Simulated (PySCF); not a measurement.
**Pb₂F⁺: structure of the singlet**

Aim: relax Pb₂F⁺ as a singlet from a bent start, check by its vibrations whether the end is a minimum, and collect its spectrum and constants.

Method: PBE0, basis F def2-TZVP, Pb def2-TZVP with ECP60, scalar-relativistic core potentials, no spin–orbit coupling, density fitting; program: PySCF 2.14.0.

## (1) Starting geometry

3 atoms, charge 1, spin multiplicity 1.

Bond lengths: F1–Pb2 2.038 Å, F1–Pb3 2.038 Å. Angles: Pb2–F1–Pb3 110.0°.

Z-matrix (Å, degrees; charge 1 multiplicity 1):
```
F
Pb 1 2.0384
Pb 1 2.0384 2 110.00
```

## (2) First SCF at the start

One driver script runs all steps and calls PySCF; scf.py shows how it sets up the SCF of each step. The optimiser is the driver's own. After this first run the driver tries any further starts and a stability analysis.

Input file scf.py:

```python
from pyscf import gto, scf, dft
mol = gto.M(atom='''
F      0.000000     0.000000     0.000000
Pb     1.669800     0.000000     1.169200
Pb    -1.669800     0.000000     1.169200''',
    basis={'F': 'def2-TZVP', 'Pb': 'def2-TZVP'},
    ecp={'Pb': 'def2-TZVP'},
    charge=1, spin=0)
mf = dft.RKS(mol, xc='PBE0')
mf.grids.atom_grid = (50, 194)
aux = {'F': 'def2-universal-JKFIT', 'Pb': 'def2-universal-JKFIT'}
mf = mf.density_fit(auxbasis=aux)
mf.conv_tol = 1e-08
mf.diis_space = 10
mf.max_cycle = 60
mf.init_guess = 'minao'
mf.verbose = 4
mf.kernel()
```

Launch:

```sh
> OMP_NUM_THREADS=2 python axn.py task.json out
```

Standard output:

```text
init E= -421.371389052971
  HOMO = -0.848092458947875  LUMO = -0.806828883909971  gap/eV = 1.12284
cycle= 1 E= -484.29679914717  delta_E= -62.9  |g|= 2.34  |ddm|= 14.7
  HOMO = -0.209449162015673  LUMO = -0.168820101503331  gap/eV = 1.10557
cycle= 2 E= -484.356453344321  delta_E= -0.0597  |g|= 2.49  |ddm|= 7.19
  HOMO = -0.339506530025922  LUMO = -0.284556906930774  gap/eV = 1.49526
cycle= 3 E= -485.25469273898  delta_E= -0.898  |g|= 0.644  |ddm|= 2.64
  HOMO = -0.336007722406748  LUMO = -0.277297594268057  gap/eV = 1.59758
cycle= 4 E= -485.314793663802  delta_E= -0.0601  |g|= 0.18  |ddm|= 0.516
  HOMO = -0.336391793977828  LUMO = -0.276444440433032  gap/eV = 1.63125
cycle= 5 E= -485.319053655417  delta_E= -0.00426  |g|= 0.06  |ddm|= 0.117
  HOMO = -0.338235741389852  LUMO = -0.277660650701435  gap/eV = 1.64833
cycle= 6 E= -485.319552198976  delta_E= -0.000499  |g|= 0.00543  |ddm|= 0.0389
  HOMO = -0.338888861836953  LUMO = -0.278329331342936  gap/eV = 1.64791
cycle= 7 E= -485.319557837852  delta_E= -5.64e-06  |g|= 0.00143  |ddm|= 0.00647
  HOMO = -0.338886239699839  LUMO = -0.278325911696357  gap/eV = 1.64793
cycle= 8 E= -485.319558137575  delta_E= -3e-07  |g|= 0.000365  |ddm|= 0.00132
  HOMO = -0.338870197101013  LUMO = -0.278312372315824  gap/eV = 1.64786
cycle= 9 E= -485.31955815981  delta_E= -2.22e-08  |g|= 3.8e-05  |ddm|= 0.000352
  HOMO = -0.33886980347539  LUMO = -0.278311736737862  gap/eV = 1.64787
cycle= 10 E= -485.319558160249  delta_E= -4.4e-10  |g|= 6.37e-06  |ddm|= 6.65e-05
  HOMO = -0.338869939751095  LUMO = -0.278311834438028  gap/eV = 1.64787
Extra cycle  E= -485.319558160265  delta_E= -1.61e-11  |g|= 8.34e-06  |ddm|= 2.08e-05
converged SCF energy = -485.319558160265
```

This step, with its further starts and checks, took 16 s on 2 threads of Arm Neoverse V2, shared host.

Energies from each starting density:

```csv
start,energy (Eh)
the minimal-basis guess,-485.319558
a thermally smeared density,-485.319558
a smeared PBE density,-485.319558
```

No lower closed-shell solution turned up from the other starts or in the test of internal stability.

## (3) Relaxing the singlet from the bent start

The program finds C2v symmetry in the start, which this walk keeps. The walk stops when the largest gradient is under 0.0003 Eh/bohr and the energy has settled too.

Edit scf.py of step 2 so:

```diff
@@ -3,3 +3,3 @@
-F      0.000000     0.000000     0.000000
-Pb     1.669800     0.000000     1.169200
-Pb    -1.669800     0.000000     1.169200''',
+F      0.000000     0.000000    -1.118130
+Pb     1.669800     0.000000     0.051070
+Pb    -1.669800     0.000000     0.051070''',
@@ -16 +15,0 @@
-mf.init_guess = 'minao'
```

Steps of the walk:

```csv
step,energy (Eh),change (kJ/mol),largest symmetric gradient (Eh/bohr)
0,-485.319558,0.00,0.08274
1,-485.343950,-64.04,0.02154
2,-485.349366,-78.26,0.01081
3,-485.350448,-81.10,0.00615
4,-485.350653,-81.64,0.00350
5,-485.350735,-81.86,0.00033
6,-485.350736,-81.86,0.00002
```

The walk took 24 s.

Positions (Å) and forces (eV/Å) along the way:

```
step 0
F    0.000   0.000  -1.118   0.000   0.000  -4.255
Pb   1.670   0.000   0.051   1.591   0.000   2.127
Pb  -1.670   0.000   0.051  -1.591   0.000   2.127
step 1
F    0.000   0.000  -1.290   0.000   0.000  -1.108
Pb   1.662   0.000   0.137  -0.418   0.000   0.554
Pb  -1.662   0.000   0.137   0.418   0.000   0.554
step 3
F    0.000   0.000  -1.443   0.000   0.000   0.316
Pb   1.558   0.000   0.214  -0.256   0.000  -0.158
Pb  -1.558   0.000   0.214   0.256   0.000  -0.158
step 6
F    0.000   0.000  -1.427   0.000   0.000   0.001
Pb   1.544   0.000   0.206   0.000   0.000  -0.001
Pb  -1.544   0.000   0.206   0.000   0.000  -0.001
```

It settles in C2v symmetry, 81.9 kJ/mol below the start, after 6 steps: F–Pb 2.248 Å (×2), Pb–Pb 3.089 Å; F–Pb–Pb 46.6° (×2), Pb–F–Pb 86.8°.

## (4) Is it a minimum? Harmonic modes

The point is checked on the finer grid, and tightened if its gradient asks for it. The Hessian and the dipole derivatives come from central differences of analytic gradients, with steps of 0.02 bohr.

Edit scf.py of step 3 so:

```diff
@@ -3,3 +3,3 @@
-F      0.000000     0.000000    -1.118130
-Pb     1.669800     0.000000     0.051070
-Pb    -1.669800     0.000000     0.051070''',
+F      0.000000     0.000000    -1.561020
+Pb     1.546507     0.000000     0.070967
+Pb    -1.546507     0.000000     0.070967''',
@@ -10 +10 @@
-mf.grids.atom_grid = (50, 194)
+mf.grids.atom_grid = (75, 302)
@@ -13 +13 @@
-mf.conv_tol = 1e-08
+mf.conv_tol = 1e-10
```

The driver hands on the density of the step before, so the log starts near convergence.

SCF at the final geometry:

```text
init E= -485.35086863968
  HOMO = -0.363680419082467  LUMO = -0.295993407018479  gap/eV = 1.84186
cycle= 1 E= -485.350868639677  delta_E= 3.07e-12  |g|= 1.63e-06  |ddm|= 2.49e-06
  HOMO = -0.363680484596127  LUMO = -0.295993462780689  gap/eV = 1.84186
Extra cycle  E= -485.35086863968  delta_E= -2.96e-12  |g|= 2.03e-06  |ddm|= 2.76e-06
converged SCF energy = -485.35086863968
```

The whole step took 42 s.

Geometry: C2v; F–Pb 2.248 Å (×2), Pb–Pb 3.093 Å; F–Pb–Pb 46.5° (×2), Pb–F–Pb 86.9°.

Modes, for the most abundant isotopes:

```
symmetry  ω (cm⁻¹)  IR (km/mol)
      a1       119          0.8
      b2       258          8.7
      a1       397         54.9
```

All wavenumbers are real: a minimum.

Constants and moments:

* Dipole moment about the centre of mass: 2.45 D
* Highest occupied level: -9.90 eV
* Lowest empty level: -8.05 eV
* Rotational constants: 0.3484, 0.01695, 0.01616 cm⁻¹
* Zero-point energy: 4.6 kJ/mol
* Principal polarisabilities: 45.9, 54.0, 151.8 bohr³
* Principal traceless quadrupole moments about the centre of mass: -14.31, -0.39, 14.70 D Å
* Entropy at 298.15 K and 1 bar: 325.2 J/(mol K)
* Heat capacity Cp at 298.15 K: 54.8 J/(mol K)
* Enthalpy at 298.15 K above 0 K: 13.82 kJ/mol
* Rotational symmetry number: 2

Populations by atom (charges in e):

```json
{"atom": "F1", "Mulliken": "-0.48", "Löwdin": "-0.27", "polar tensor": "-0.54", "Mayer order to F1": "–"}
{"atom": "Pb2,3", "Mulliken": "0.74", "Löwdin": "0.63", "polar tensor": "0.77", "Mayer order to F1": "0.42"}
```

Outer orbital energies (eV). occupied: -28.71, -28.60, -19.55, -18.56, -15.85, -15.43, -15.28, -9.90; empty: -8.05, -6.94, -6.50, -6.10.

Mulliken populations on F1: s 3.97, p 5.51, d 0.01, f 0.00.

## (5) A spin-polarised start

A stability analysis found the closed shell of the lowest minimum unstable towards spin polarisation, so the unrestricted solution is followed.

The program finds C2v symmetry in the start, which may break. Threshold on the gradient: 0.0003 Eh/bohr, with a further test on the energy change.

Edit scf.py of step 4 so:

```diff
@@ -3,3 +3,3 @@
-F      0.000000     0.000000    -1.561020
-Pb     1.546507     0.000000     0.070967
-Pb    -1.546507     0.000000     0.070967''',
+F      0.000000     0.000000    -1.560703
+Pb     1.546507     0.000000     0.071284
+Pb    -1.546507     0.000000     0.071284''',
@@ -9,2 +9,2 @@
-mf = dft.RKS(mol, xc='PBE0')
-mf.grids.atom_grid = (75, 302)
+mf = dft.UKS(mol, xc='PBE0')
+mf.grids.atom_grid = (50, 194)
@@ -13 +13 @@
-mf.conv_tol = 1e-10
+mf.conv_tol = 1e-08
```

Energy and gradient, step by step:

```csv
step,energy (Eh),change (kJ/mol),largest gradient (Eh/bohr)
0,-485.352319,0.00,0.00184
1,-485.352346,-0.07,0.00092
2,-485.352360,-0.11,0.00005
```

The walk took 12 s.

End point (C2v, 2 steps, 0.1 kJ/mol gained): F–Pb 2.245 Å (×2), Pb–Pb 3.076 Å; F–Pb–Pb 46.8° (×2), Pb–F–Pb 86.5°.

## (6) Is it a minimum? Harmonic modes

The same treatment as at the point before.

Edit scf.py of step 5 so:

```diff
@@ -3,3 +3,3 @@
-F      0.000000     0.000000    -1.560703
-Pb     1.546507     0.000000     0.071284
-Pb    -1.546507     0.000000     0.071284''',
+F     -0.000000    -0.000000    -1.563696
+Pb     1.540361     0.000000     0.071144
+Pb    -1.540361    -0.000000     0.071144''',
@@ -10 +10 @@
-mf.grids.atom_grid = (50, 194)
+mf.grids.atom_grid = (75, 302)
@@ -13 +13 @@
-mf.conv_tol = 1e-08
+mf.conv_tol = 1e-10
```

SCF at the final geometry:

```text
init E= -485.352477507244
[... the frontier-level lines of each cycle are left out ...]
cycle= 1 E= -485.352477507251  delta_E= -6.93e-12  |g|= 1.2e-06  |ddm|= 6.63e-06
Extra cycle  E= -485.352477507252  delta_E= -4.55e-13  |g|= 1.91e-06  |ddm|= 5.37e-06
converged SCF energy = -485.352477507252  <S^2> = 0.48261686  2S+1 = 1.7118608
```

The whole step took 77 s on 2 threads of Arm Neoverse V2, shared host.

Geometry: C2v; F–Pb 2.246 Å (×2), Pb–Pb 3.081 Å; F–Pb–Pb 46.7° (×2), Pb–F–Pb 86.6°.

Harmonic modes (main isotopes):

```
ω (cm⁻¹)  IR (km/mol)   μ (u)
     115          0.7  166.80
     248          2.8   20.66
     399         55.3   20.26
```

No imaginary mode, so this is a minimum.

Here the density breaks the symmetry of the frame, and no labels are given.

Properties at this point:

| Property | Result |
| --- | --- |
| Dipole moment about the centre of mass | 2.39 D |
| Highest occupied level | -10.11 eV |
| Lowest empty level | -7.95 eV |
| Rotational constants | 0.3472, 0.01708, 0.01628 cm⁻¹ |
| Zero-point energy | 4.6 kJ/mol |
| Principal polarisabilities | 47.8, 53.8, 158.5 bohr³ |
| Principal traceless quadrupole moments about the centre of mass | -13.71, -2.92, 16.63 D Å |
| Entropy at 298.15 K and 1 bar | 325.7 J/(mol K) |
| Heat capacity Cp at 298.15 K | 54.9 J/(mol K) |
| Enthalpy at 298.15 K above 0 K | 13.87 kJ/mol |
| Rotational symmetry number | 2 |
| Spin squared ⟨S²⟩ | 0.483 |

Charges (e) and bond orders:

| atom | Mulliken | Löwdin | polar tensor | spin (Mulliken) | Mayer order to F1 |
| --- | --- | --- | --- | --- | --- |
| F1 | -0.48 | -0.27 | -0.48 | 0.00 | – |
| Pb2,3 | 0.74 | 0.63 | 0.74 | 0.00 | 0.42 |

Outer orbital energies (eV). α occupied: -28.82, -28.70, -19.61, -18.58, -15.84, -15.42, -15.29, -10.11; empty: -7.95, -7.02, -6.52, -6.07. β occupied: -28.82, -28.70, -19.61, -18.58, -15.84, -15.42, -15.29, -10.11; empty: -7.95, -7.02, -6.52, -6.07.

Mulliken populations on F1: s 3.97, p 5.51, d 0.00, f 0.00.

## (7) The points found, side by side

| spin | group | bonds | imaginary modes (cm⁻¹) | ΔE (kJ/mol) | with zero-point energy |
| --- | --- | --- | --- | --- | --- |
| broken-symmetry (Ms = 0) | C2v (density of lower symmetry) | F–Pb 2.246 Å (×2), Pb–Pb 3.081 Å | none | 0.0 | 0.0 |
| singlet | C2v | F–Pb 2.248 Å (×2), Pb–Pb 3.093 Å | none | 4.2 | 4.3 |

## (8) Outcome

```
                                          quantity                                                                value
                                           minimum                                        broken-symmetry (Ms = 0), C2v
                                          geometry  F–Pb 2.246 Å (×2), Pb–Pb 3.081 Å; F–Pb–Pb 46.7° (×2), Pb–F–Pb 86.6°
                                wavenumbers (cm⁻¹)                                                        115, 248, 399
                    dipole moment (centre of mass)                                                               2.39 D
highest occupied, lowest empty level (either spin)                                                     -10.11, -7.95 eV
                         polar-tensor charge of F1                                                              -0.48 e
                                 zero-point energy                                                           4.6 kJ/mol
                               entropy at 298.15 K                                                      325.7 J/(mol K)
                                              ⟨S²⟩                                                                0.483
```

In words: The bent start keeps its C2v symmetry and ends in a minimum. The determinant is spin-contaminated (⟨S²⟩ = 0.48 against 0.00), so it is no pure spin state. The strongest infrared band lies at 399 cm⁻¹. Other starts or spin states, not run here, may lie lower. The determinant is spin-contaminated (⟨S²⟩ = 0.48, pure value 0.00). The SCF density has lower symmetry than the nuclear frame. Spin–orbit coupling, left out here, can matter for elements this heavy.

The search up to here took 3 min.
